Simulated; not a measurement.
# Mn2Co3Ge: one candidate structure

Aim: relax Mn2Co3Ge from this start, structure listed in a database for this formula (P6_3/mmc, No. 194), and see where it ends.

Program: an electronic-structure code. Level of theory: DFT PBE, scalar-relativistic, plane waves, PAW. These are calculated values, not measurements.

It takes space group P6_3/mmc (No. 194, hexagonal). Conventional cell: a = 4.797 Å, b = 4.797 Å, c = 7.613 Å, α = 90.00°, β = 90.00°, γ = 120.00°. Around Mn (site symmetry 3m) lie 9 Co at 2.74 to 2.78 Å and 3 Ge at 2.81 Å and 4 Mn at 2.82 to 2.94 Å. Co (site symmetry mm2) is surrounded by 4 Co at 2.30 to 2.50 Å and 2 Ge at 2.39 Å and 6 Mn at 2.74 to 2.78 Å. Around Ge (site symmetry -3m) lie 6 Co at 2.39 Å.

Coordinates:

```cif
data_structure
_symmetry_space_group_name_H-M 'P 1'
_symmetry_Int_Tables_number 1
_cell_length_a 4.7974
_cell_length_b 4.7974
_cell_length_c 7.6127
_cell_angle_alpha 90.000
_cell_angle_beta 90.000
_cell_angle_gamma 120.000
_cell_volume 151.73
loop_
_atom_site_label
_atom_site_type_symbol
_atom_site_fract_x
_atom_site_fract_y
_atom_site_fract_z
_atom_site_occupancy
Mn1 Mn 0.66667 0.33333 0.56509 1
Mn2 Mn 0.66667 0.33333 0.93491 1
Mn3 Mn 0.33333 0.66667 0.43491 1
Mn4 Mn 0.33333 0.66667 0.06509 1
Co1 Co 0.65308 0.82654 0.75000 1
Co2 Co 0.34692 0.17346 0.25000 1
Co3 Co 0.82654 0.17346 0.25000 1
Co4 Co 0.17346 0.82654 0.75000 1
Co5 Co 0.82654 0.65308 0.25000 1
Co6 Co 0.17346 0.34692 0.75000 1
Ge1 Ge 0.00000 0.00000 0.50000 1
Ge2 Ge 0.00000 0.00000 0.00000 1
```

The structure above is the start of the run; the results belong to its end.

Formation energies count from the elements, computed with the same settings in runs not shown here.

```
                          quantity                                                                       value
                              cell  a = 4.787 Å, b = 4.787 Å, c = 7.629 Å, α = 90.00°, β = 90.00°, γ = 120.00°
                       space group                                                          P6_3/mmc (No. 194)
                            volume                                                               12.62 Å³/atom
                   gap on the mesh                                                                none (metal)
formation energy from the elements                                                              -0.012 eV/atom
                    largest moment                                                                     3.48 μB
```

In words: The space group stayed P6_3/mmc, and from the first guess the volume went from 12.64 to 12.62 Å³/atom. With -0.01 eV/atom it lies under the elements, which doesn't yet make it stable against other compounds of them.

**Question.** Which input and command would start the relaxation behind these results?

The input that was run (others would do too):

input.yaml reads:

```yaml
crystal:
  lattice:
    - [4.7974218594, 0.0, 0.0]
    - [-2.3987109297, 4.1546892029, 0.0]
    - [0.0, 0.0, 7.612692]
  atoms:
    - { symbol: Mn, position: [0.66666667, 0.33333333, 0.56509], spin: 3.83 }
    - { symbol: Mn, position: [0.66666667, 0.33333333, 0.93491], spin: 3.83 }
    - { symbol: Mn, position: [0.33333333, 0.66666667, 0.43491], spin: 3.83 }
    - { symbol: Mn, position: [0.33333333, 0.66666667, 0.06509], spin: 3.83 }
    - { symbol: Co, position: [0.65308, 0.82654, 0.75], spin: 1.59 }
    - { symbol: Co, position: [0.34692, 0.17346, 0.25], spin: 1.59 }
    - { symbol: Co, position: [0.82654, 0.17346, 0.25], spin: 1.59 }
    - { symbol: Co, position: [0.17346, 0.82654, 0.75], spin: 1.59 }
    - { symbol: Co, position: [0.82654, 0.65308, 0.25], spin: 1.59 }
    - { symbol: Co, position: [0.17346, 0.34692, 0.75], spin: 1.59 }
    - { symbol: Ge, position: [0.0, 0.0, 0.5] }
    - { symbol: Ge, position: [0.0, 0.0, 0.0] }
basis:
  ecutwfc: 420
kpoints:
  mp_grid: { grid: [12, 12, 6] }
hamiltonian:
  xc: pbe
scf:
  occupations: { method: gaussian, width: 0.1 }
output:
  forces: true
  stress: true
  eigenvalues: true
  populations: true
  write_density: true
  write_potential: true
  elf: true
  volumetric_format: npy
magnetization:
  spin_polarized: true
relax:
  adjacent_minimum: "off"
  f_tol: 0.01
  max_steps: 80
  cell: { stress_tol: 0.05 }
```

Run with:

```console
dft run input.yaml --threads 1 --pin off --max-ram 2560MiB --backend cpu --events-out ev --progress --plain --runs-dir out
```

Wall times with 12 atoms in the input: PBE single point, 94 s; PBE cell relaxation, 27 min. They ran on one thread of Arm Neoverse V1. The times give a sense of scale, and aren't a controlled comparison. The hosts were shared, so the times are rough. The program was a development build.
